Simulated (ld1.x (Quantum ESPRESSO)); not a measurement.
# An ultrasoft potential for gallium, from input to tests, part 2 of 2

Do these settings give a usable potential? It is generated, then checked for transferability, scattering, ghosts and hardness.

ld1.x (Quantum ESPRESSO) 7.5; LDA (PW92), scalar-relativistic. The steps go on from the part before.

## 3. Testing the new file in other configurations

Ga.test.in

```
 &input
   title='Ga', zed=31., rel=1, dft='PW', iswitch=2,
   config='[Ar] 3d10 4s2 4p0'
 /
 &test
   file_pseudo='Ga.UPF', nconf=10,
   configts(1)='3d10 4s2 4p0',
   configts(2)='3d10 4s2 4p1',
   configts(3)='3d10 4s1 4p0',
   configts(4)='3d10 4s0 4p0',
   configts(5)='3d9 4s0 4p0',
   configts(6)='3d10 4s1 4p1',
   configts(7)='3d10 4s1 4p2',
   configts(8)='3d9 4s2 4p2',
   configts(9)='3d10 4s2 4p1', lsdts(9)=1,
   configts(10)='3d10 4s1 4p0', lsdts(10)=1
 /
```

Run with:

```bash
$ ld1.x < Ga.test.in > Ga.test.out
```

Ga.test.out, the pseudopotential blocks:

```text
     ---------------------- Testing the pseudopotential ----------------------

     Ga
     scalar relativistic calculation

     atomic number is 31.00   valence charge is 13.00
     dft =PW   lsd =0 sic =0 latt =0  beta=0.20 tr2=1.0E-14
     mesh =1205 r(mesh) = 101.09016 xmin = -7.00 dx = 0.01250

     n l     nl             e AE (Ry)        e PS (Ry)    De AE-PS (Ry)
     3 2     3D   1(10.00)       -2.04010       -2.04011        0.00001
     1 0     4S   1( 2.00)       -1.22402       -1.22402        0.00000
     2 1     4P   1( 0.00)       -0.68347       -0.68347       -0.00000

     eps = 2.0E-15  iter =  4

     Etot =   -3881.811222 Ry,   -1940.905611 Ha,  -52814.732244 eV
     Etotps =  -181.309407 Ry,     -90.654704 Ha,   -2466.840152 eV

     Ekin =     101.453099 Ry,      50.726549 Ha,    1380.339730 eV
     Encl =    -417.352532 Ry,    -208.676266 Ha,   -5678.370480 eV
     Ehrt =     136.198717 Ry,      68.099358 Ha,    1853.077946 eV
     Ecxc =     -55.031899 Ry,     -27.515950 Ha,    -748.747131 eV
     (Ecc =     -25.328895 Ry,     -12.664448 Ha,    -344.617176 eV)
     Epseu=      53.423209 Ry,      26.711604 Ha,     726.859783 eV

     ---------------------- End of pseudopotential test ----------------------

     ---------------------- Testing the pseudopotential ----------------------

     Ga
     scalar relativistic calculation

     atomic number is 31.00   valence charge is 13.00
     dft =PW   lsd =0 sic =0 latt =0  beta=0.20 tr2=1.0E-14
     mesh =1205 r(mesh) = 101.09016 xmin = -7.00 dx = 0.01250

     n l     nl             e AE (Ry)        e PS (Ry)    De AE-PS (Ry)
     3 2     3D   1(10.00)       -1.42640       -1.42616       -0.00024
     1 0     4S   1( 2.00)       -0.67400       -0.67398       -0.00002
     2 1     4P   1( 1.00)       -0.20088       -0.20087       -0.00001

     eps = 8.9E-15  iter = 13

     Etot =   -3882.243583 Ry,   -1941.121791 Ha,  -52820.614817 eV
     Etotps =  -181.741821 Ry,     -90.870911 Ha,   -2472.723446 eV
     dEtot_ae =      -0.432361 Ry
     dEtot_ps =      -0.432414 Ry,   Delta E=       0.000053 Ry

     Ekin =     101.653607 Ry,      50.826803 Ha,    1383.067777 eV
     Encl =    -425.336932 Ry,    -212.668466 Ha,   -5787.003777 eV
     Ehrt =     143.785555 Ry,      71.892777 Ha,    1956.302131 eV
     Ecxc =     -55.409121 Ry,     -27.704561 Ha,    -753.879501 eV
     (Ecc =     -25.328895 Ry,     -12.664448 Ha,    -344.617176 eV)
     Epseu=      53.565071 Ry,      26.782536 Ha,     728.789924 eV

     ---------------------- End of pseudopotential test ----------------------

     ---------------------- Testing the pseudopotential ----------------------

     Ga
     scalar relativistic calculation

     atomic number is 31.00   valence charge is 13.00
     dft =PW   lsd =0 sic =0 latt =0  beta=0.20 tr2=1.0E-14
     mesh =1205 r(mesh) = 101.09016 xmin = -7.00 dx = 0.01250

     n l     nl             e AE (Ry)        e PS (Ry)    De AE-PS (Ry)
     3 2     3D   1(10.00)       -2.92098       -2.91721       -0.00377
     1 0     4S   1( 1.00)       -1.94570       -1.94689        0.00120
     2 1     4P   1( 0.00)       -1.32541       -1.32571        0.00030

     eps = 7.2E-15  iter =  8

     Etot =   -3880.231156 Ry,   -1940.115578 Ha,  -52793.234354 eV
     Etotps =  -179.728672 Ry,     -89.864336 Ha,   -2445.333151 eV
     dEtot_ae =       1.580066 Ry
     dEtot_ps =       1.580735 Ry,   Delta E=      -0.000670 Ry

     Ekin =     101.750968 Ry,      50.875484 Ha,    1384.392452 eV
     Encl =    -406.128398 Ry,    -203.064199 Ha,   -5525.658356 eV
     Ehrt =     126.177181 Ry,      63.088590 Ha,    1716.728002 eV
     Ecxc =     -54.472894 Ry,     -27.236447 Ha,    -741.141481 eV
     (Ecc =     -25.328895 Ry,     -12.664448 Ha,    -344.617176 eV)
     Epseu=      52.944472 Ry,      26.472236 Ha,     720.346232 eV

     ---------------------- End of pseudopotential test ----------------------

     ---------------------- Testing the pseudopotential ----------------------

     Ga
     scalar relativistic calculation

     atomic number is 31.00   valence charge is 13.00
     dft =PW   lsd =0 sic =0 latt =0  beta=0.20 tr2=1.0E-14
     mesh =1205 r(mesh) = 101.09016 xmin = -7.00 dx = 0.01250

     n l     nl             e AE (Ry)        e PS (Ry)    De AE-PS (Ry)
     3 2     3D   1(10.00)       -3.88444       -3.87620       -0.00824  !
     1 0     4S   1( 0.00)       -2.69761       -2.70195        0.00434
     2 1     4P   1( 0.00)       -1.99689       -1.99888        0.00199

     eps = 1.7E-16  iter =  9

     Etot =   -3877.908883 Ry,   -1938.954442 Ha,  -52761.638227 eV
     Etotps =  -177.403694 Ry,     -88.701847 Ha,   -2413.700224 eV
     dEtot_ae =       3.902338 Ry
     dEtot_ps =       3.905713 Ry,   Delta E=      -0.003374 Ry

     Ekin =     102.105369 Ry,      51.052684 Ha,    1389.214310 eV
     Encl =    -393.873125 Ry,    -196.936562 Ha,   -5358.916865 eV
     Ehrt =     116.046222 Ry,      58.023111 Ha,    1578.889285 eV
     Ecxc =     -53.923072 Ry,     -26.961536 Ha,    -733.660765 eV
     (Ecc =     -25.328895 Ry,     -12.664448 Ha,    -344.617176 eV)
     Epseu=      52.240912 Ry,      26.120456 Ha,     710.773811 eV

     ---------------------- End of pseudopotential test ----------------------

     ---------------------- Testing the pseudopotential ----------------------

     Ga
     scalar relativistic calculation

     atomic number is 31.00   valence charge is 13.00
     dft =PW   lsd =0 sic =0 latt =0  beta=0.20 tr2=1.0E-14
     mesh =1205 r(mesh) = 101.09016 xmin = -7.00 dx = 0.01250

     n l     nl             e AE (Ry)        e PS (Ry)    De AE-PS (Ry)
     3 2     3D   1( 9.00)       -5.58998       -5.62385        0.03387  !
     1 0     4S   1( 0.00)       -3.74465       -3.74476        0.00010
     2 1     4P   1( 0.00)       -2.93891       -2.93958        0.00067

     eps = 6.3E-16  iter =  9

     Etot =   -3873.188064 Ry,   -1936.594032 Ha,  -52697.408200 eV
     Etotps =  -172.672105 Ry,     -86.336053 Ha,   -2349.323674 eV
     dEtot_ae =       8.623158 Ry
     dEtot_ps =       8.637302 Ry,   Delta E=      -0.014144 Ry

     Ekin =      95.802931 Ry,      47.901465 Ha,    1303.465278 eV
     Encl =    -367.471434 Ry,    -183.735717 Ha,   -4999.703562 eV
     Ehrt =      99.129870 Ry,      49.564935 Ha,    1348.730593 eV
     Ecxc =     -52.032443 Ry,     -26.016222 Ha,    -707.937457 eV
     (Ecc =     -25.328895 Ry,     -12.664448 Ha,    -344.617176 eV)
     Epseu=      51.898971 Ry,      25.949486 Ha,     706.121474 eV

     ---------------------- End of pseudopotential test ----------------------

     ---------------------- Testing the pseudopotential ----------------------

     Ga
     scalar relativistic calculation

     atomic number is 31.00   valence charge is 13.00
     dft =PW   lsd =0 sic =0 latt =0  beta=0.20 tr2=1.0E-14
     mesh =1205 r(mesh) = 101.09016 xmin = -7.00 dx = 0.01250

     n l     nl             e AE (Ry)        e PS (Ry)    De AE-PS (Ry)
     3 2     3D   1(10.00)       -2.17277       -2.16937       -0.00340
     1 0     4S   1( 1.00)       -1.30447       -1.30520        0.00073
     2 1     4P   1( 1.00)       -0.74925       -0.74938        0.00013

     eps = 2.6E-16  iter =  9

     Etot =   -3881.263599 Ry,   -1940.631799 Ha,  -52807.281452 eV
     Etotps =  -180.761453 Ry,     -90.380727 Ha,   -2459.384862 eV
     dEtot_ae =       0.547623 Ry
     dEtot_ps =       0.547954 Ry,   Delta E=      -0.000331 Ry

     Ekin =     101.994990 Ry,      50.997495 Ha,    1387.712532 eV
     Encl =    -415.836924 Ry,    -207.918462 Ha,   -5657.749574 eV
     Ehrt =     134.715596 Ry,      67.357798 Ha,    1832.899055 eV
     Ecxc =     -54.917262 Ry,     -27.458631 Ha,    -747.187408 eV
     (Ecc =     -25.328895 Ry,     -12.664448 Ha,    -344.617176 eV)
     Epseu=      53.282146 Ry,      26.641073 Ha,     724.940533 eV

     ---------------------- End of pseudopotential test ----------------------

     ---------------------- Testing the pseudopotential ----------------------

     Ga
     scalar relativistic calculation

     atomic number is 31.00   valence charge is 13.00
     dft =PW   lsd =0 sic =0 latt =0  beta=0.20 tr2=1.0E-14
     mesh =1205 r(mesh) = 101.09016 xmin = -7.00 dx = 0.01250

     n l     nl             e AE (Ry)        e PS (Ry)    De AE-PS (Ry)
     3 2     3D   1(10.00)       -1.56354       -1.56001       -0.00354
     1 0     4S   1( 1.00)       -0.75531       -0.75580        0.00049
     2 1     4P   1( 2.00)       -0.25684       -0.25686        0.00001

     eps = 3.0E-15  iter = 10

     Etot =   -3881.757498 Ry,   -1940.878749 Ha,  -52814.001299 eV
     Etotps =  -181.255470 Ry,     -90.627735 Ha,   -2466.106305 eV
     dEtot_ae =       0.053723 Ry
     dEtot_ps =       0.053937 Ry,   Delta E=      -0.000213 Ry

     Ekin =     102.161750 Ry,      51.080875 Ha,    1389.981425 eV
     Encl =    -423.752871 Ry,    -211.876435 Ha,   -5765.451520 eV
     Ehrt =     142.205514 Ry,      71.102757 Ha,    1934.804587 eV
     Ecxc =     -55.301655 Ry,     -27.650828 Ha,    -752.417354 eV
     (Ecc =     -25.328895 Ry,     -12.664448 Ha,    -344.617176 eV)
     Epseu=      53.431791 Ry,      26.715896 Ha,     726.976556 eV

     ---------------------- End of pseudopotential test ----------------------

     ---------------------- Testing the pseudopotential ----------------------

     Ga
     scalar relativistic calculation

     atomic number is 31.00   valence charge is 13.00
     dft =PW   lsd =0 sic =0 latt =0  beta=0.20 tr2=1.0E-14
     mesh =1205 r(mesh) = 101.09016 xmin = -7.00 dx = 0.01250

     n l     nl             e AE (Ry)        e PS (Ry)    De AE-PS (Ry)
     3 2     3D   1( 9.00)       -2.08087       -2.12274        0.04187  !
     1 0     4S   1( 2.00)       -0.84925       -0.84656       -0.00269
     2 1     4P   1( 2.00)       -0.29633       -0.29662        0.00030

     eps = 7.7E-16  iter = 12

     Etot =   -3880.743164 Ry,   -1940.371582 Ha,  -52800.200575 eV
     Etotps =  -180.223023 Ry,     -90.111512 Ha,   -2452.059150 eV
     dEtot_ae =       1.068058 Ry
     dEtot_ps =       1.086384 Ry,   Delta E=      -0.018326 Ry

     Ekin =      96.413717 Ry,      48.206859 Ha,    1311.775451 eV
     Encl =    -412.938170 Ry,    -206.469085 Ha,   -5618.310022 eV
     Ehrt =     136.550378 Ry,      68.275189 Ha,    1857.862535 eV
     Ecxc =     -54.311618 Ry,     -27.155809 Ha,    -738.947204 eV
     (Ecc =     -25.328895 Ry,     -12.664448 Ha,    -344.617176 eV)
     Epseu=      54.062669 Ry,      27.031335 Ha,     735.560090 eV

     ---------------------- End of pseudopotential test ----------------------

     ---------------------- Testing the pseudopotential ----------------------

     Ga
     scalar relativistic calculation

     atomic number is 31.00   valence charge is 13.00
     dft =PW   lsd =1 sic =0 latt =0  beta=0.20 tr2=1.0E-14
     mesh =1205 r(mesh) = 101.09016 xmin = -7.00 dx = 0.01250

     n l     nl             e AE (Ry)        e PS (Ry)    De AE-PS (Ry)
     3 2     3D   1( 5.00)       -1.42402       -1.42376       -0.00027
     1 0     4S   1( 1.00)       -0.69006       -0.69002       -0.00004
     2 1     4P   1( 1.00)       -0.21751       -0.21749       -0.00002
     3 2     3D   2( 5.00)       -1.41909       -1.41883       -0.00026
     1 0     4S   2( 1.00)       -0.64794       -0.64796        0.00001
     2 1     4P   2( 0.00)       -0.17458       -0.17460        0.00001

     eps = 5.5E-15  iter =  9

     Etot =   -3882.254219 Ry,   -1941.127110 Ha,  -52820.759536 eV
     Etotps =  -181.752450 Ry,     -90.876225 Ha,   -2472.868055 eV
     dEtot_ae =      -0.442998 Ry
     dEtot_ps =      -0.443043 Ry,   Delta E=       0.000045 Ry

     Ekin =     101.660193 Ry,      50.830096 Ha,    1383.157384 eV
     Encl =    -425.401790 Ry,    -212.700895 Ha,   -5787.886204 eV
     Ehrt =     143.844488 Ry,      71.922244 Ha,    1957.103957 eV
     Ecxc =     -55.424782 Ry,     -27.712391 Ha,    -754.092576 eV
     (Ecc =     -25.328895 Ry,     -12.664448 Ha,    -344.617176 eV)
     Epseu=      53.569442 Ry,      26.784721 Ha,     728.849385 eV

     ---------------------- End of pseudopotential test ----------------------

     ---------------------- Testing the pseudopotential ----------------------

     Ga
     scalar relativistic calculation

     atomic number is 31.00   valence charge is 13.00
     dft =PW   lsd =1 sic =0 latt =0  beta=0.20 tr2=1.0E-14
     mesh =1205 r(mesh) = 101.09016 xmin = -7.00 dx = 0.01250

     n l     nl             e AE (Ry)        e PS (Ry)    De AE-PS (Ry)
     3 2     3D   1( 5.00)       -2.92573       -2.92162       -0.00411
     1 0     4S   1( 1.00)       -1.98588       -1.98713        0.00125
     2 1     4P   1( 0.00)       -1.36218       -1.36240        0.00022
     3 2     3D   2( 5.00)       -2.90838       -2.90498       -0.00340
     1 0     4S   2( 0.00)       -1.88767       -1.88899        0.00132
     2 1     4P   2( 0.00)       -1.27027       -1.27073        0.00046

     eps = 6.1E-15  iter = 12

     Etot =   -3880.255226 Ry,   -1940.127613 Ha,  -52793.561837 eV
     Etotps =  -179.752734 Ry,     -89.876367 Ha,   -2445.660531 eV
     dEtot_ae =       1.555996 Ry
     dEtot_ps =       1.556673 Ry,   Delta E=      -0.000677 Ry

     Ekin =     101.776553 Ry,      50.888276 Ha,    1384.740545 eV
     Encl =    -406.188341 Ry,    -203.094170 Ha,   -5526.473917 eV
     Ehrt =     126.212574 Ry,      63.106287 Ha,    1717.209548 eV
     Ecxc =     -54.503207 Ry,     -27.251603 Ha,    -741.553902 eV
     (Ecc =     -25.328895 Ry,     -12.664448 Ha,    -344.617176 eV)
     Epseu=      52.949687 Ry,      26.474844 Ha,     720.417195 eV

     ---------------------- End of pseudopotential test ----------------------
```

Excitation and ionisation energies from 3d10 4s2 4p0, with the error of the potential. Spin-polarised rows fill open shells by Hund's rule and count from the unpolarised reference.

```csv
valence configuration,charge,ΔE all-electron (eV),error AE − PS (meV)
3d10 4s2 4p1,0,-5.883,+0.7
3d10 4s1 4p0,+2,21.498,-9.1
3d10 4s0 4p0,+3,53.094,-46
3d9 4s0 4p0,+4,117.324,-192
3d10 4s1 4p1,+1,7.451,-4.5
3d10 4s1 4p2,0,0.731,-2.9
3d9 4s2 4p2,0,14.532,-249
3d10 4s2 4p1 (spin-polarised),0,-6.027,+0.6
3d10 4s1 4p0 (spin-polarised),+2,21.170,-9.2
```

## 4. Logarithmic derivatives

Taken from the files of the generation run. The phase is arctan(r·u′/u) with u = r·R, unwrapped, with energies in Ry. A pole is an energy at which the radial function vanishes at the test radius. The pseudo phase is shifted by a multiple of π to meet the all-electron one at the reference energy. Levels narrower than the energy grid can be missing from the poles. The last column is the largest difference on the grid between −1 and +1 Ry.

| channel | radius (bohr) | reference (Ry) | poles AE | poles PS | window around the reference with phases within 0.05 rad (Ry) | largest difference near zero (rad) |
| --- | --- | --- | --- | --- | --- | --- |
| s | 1.91 | -1.22 | 2.79 | 2.81 | the whole range | 0.000 |
| p | 1.91 | -0.68 | 4.37 | -3.17, 4.37 | above -3.0 | 0.002 |
| d | 1.91 | -2.04 | -1.83 | -1.83 | the whole range | 0.000 |

Phases (rad) along the scan:

| E (Ry) | p AE | p PS | d AE | d PS |
| --- | --- | --- | --- | --- |
| -4.00 | 1.259 | 4.384 | 1.280 | 1.280 |
| -3.52 | 1.230 | 4.338 | 1.248 | 1.248 |
| -3.04 | 1.192 | 1.244 | 1.191 | 1.191 |
| -2.56 | 1.143 | 1.153 | 1.032 | 1.032 |
| -2.08 | 1.073 | 1.077 | -0.982 | -0.982 |
| -1.60 | 0.970 | 0.971 | -1.705 | -1.705 |
| -1.12 | 0.802 | 0.802 | -1.819 | -1.819 |
| -0.64 | 0.508 | 0.508 | -1.891 | -1.891 |
| -0.16 | 0.009 | 0.010 | -1.961 | -1.961 |
| 0.32 | -0.562 | -0.561 | -2.047 | -2.047 |
| 0.80 | -0.950 | -0.949 | -2.171 | -2.171 |
| 1.28 | -1.169 | -1.169 | -2.371 | -2.371 |
| 1.76 | -1.300 | -1.300 | -2.720 | -2.722 |
| 2.24 | -1.385 | -1.385 | -3.272 | -3.275 |
| 2.72 | -1.446 | -1.446 | -3.811 | -3.814 |
| 3.20 | -1.491 | -1.492 | -4.144 | -4.147 |
| 3.68 | -1.528 | -1.528 | -4.333 | -4.336 |
| 4.16 | -1.558 | -1.559 | -4.449 | -4.451 |
| 4.64 | -1.585 | -1.585 | -4.527 | -4.529 |

## 5. Plane-wave convergence, by spherical Bessel functions

A separate test, outside the generator: the pseudo-atom's Hamiltonian at the reference potential is diagonalised in spherical Bessel functions j_l(qr) that vanish at 20 bohr, with q² up to the cutoff.

All-electron valence levels (Ry): 4s -1.2240, 4p -0.6835, 3d -2.0401. The lowest levels of each channel (Ry) by cutoff; the last column sums, over occupied levels, occupation times the distance from the level at 400 Ry. A positive value at high cutoff is not a bound level.

```
cutoff (Ry)      s #1     s #2     p #1     p #2     d #1     f #1  Σ f·Δε (mRy)
          8   -1.2185  -0.2786  -0.6785  -0.1726  -0.2265  -0.0473       18147.8
         15   -1.2243  -0.2798  -0.6826  -0.1733  -0.2537  -0.0473       17864.6
         25   -9.6063  -1.2239  -0.6834  -0.1736  -0.3248  -0.0473       17154.0
         40  -18.4664  -1.2240  -1.7371  -0.6834  -0.8074  -0.0473       12327.2
         55  -20.6713  -1.2240  -2.3593  -0.6834  -1.5263  -0.0473        5138.3
         80  -21.5499  -1.2240  -2.6478  -0.6834  -1.9775  -0.0473         626.3
        110  -21.7235  -1.2240  -2.7151  -0.6834  -2.0381  -0.0473          20.4
        160  -21.7491  -1.2240  -2.7253  -0.6834  -2.0395  -0.0473           6.5
        230  -21.7499  -1.2240  -2.7258  -0.6834  -2.0400  -0.0473           1.4
        260  -21.7500  -1.2240  -2.7258  -0.6834  -2.0401  -0.0473           0.6
        350  -21.7500  -1.2240  -2.7258  -0.6834  -2.0401  -0.0473           0.2
        400  -21.7500  -1.2240  -2.7258  -0.6834  -2.0401  -0.0473           0.0
```

The sum stays within 10 mRy from 160 Ry and within 1 mRy from 260 Ry. The sum leaves out empty levels, which can need more. Ghost test: ghost states, bound below the all-electron valence or empty levels of the same l: s at -295.9 eV, p at -37.1 eV.

## 6. Results

The summary covers parts 1 to 2.

| quantity | value |
| --- | --- |
| cutoffs for 10 and 1 mRy, occupied levels | 160 Ry and 260 Ry |
| bound ghosts | s at -295.92 eV, p at -37.09 eV |
| largest test error (AE − PS), unpolarised tests | -249 meV, for 3d9 4s2 4p2 |
| largest phase difference near zero energy, channels read | 0.002 rad |
| lowest eigenvalue of the overlap (Bessel basis) | 0.194 (s) |

What this shows: It has a bound ghost (s, p), a state that the atom doesn't have, and that rules the file out. The worst unpolarised test, 3d9 4s2 4p2, is off by 249 meV on 14.5 eV; by total energies transferability rates as poor. It counts as very hard, with 160 Ry needed at the looser tolerance. The slowest occupied level is 3d: taken alone it needs 160 Ry to come within 1 mRy, against 21 Ry for 4s. Near zero energy the phases of the channels with partial waves agree within 0.002 rad. The pseudo curves have a pole with no partner nearby in the atom's: p at -3.17 Ry. These are tests on the free atom; a crystal test is still owed.

Time and hardware: the calculation behind this took 4 s of wall time on one thread of Intel Xeon Platinum 8488C. The machine was shared with other jobs.
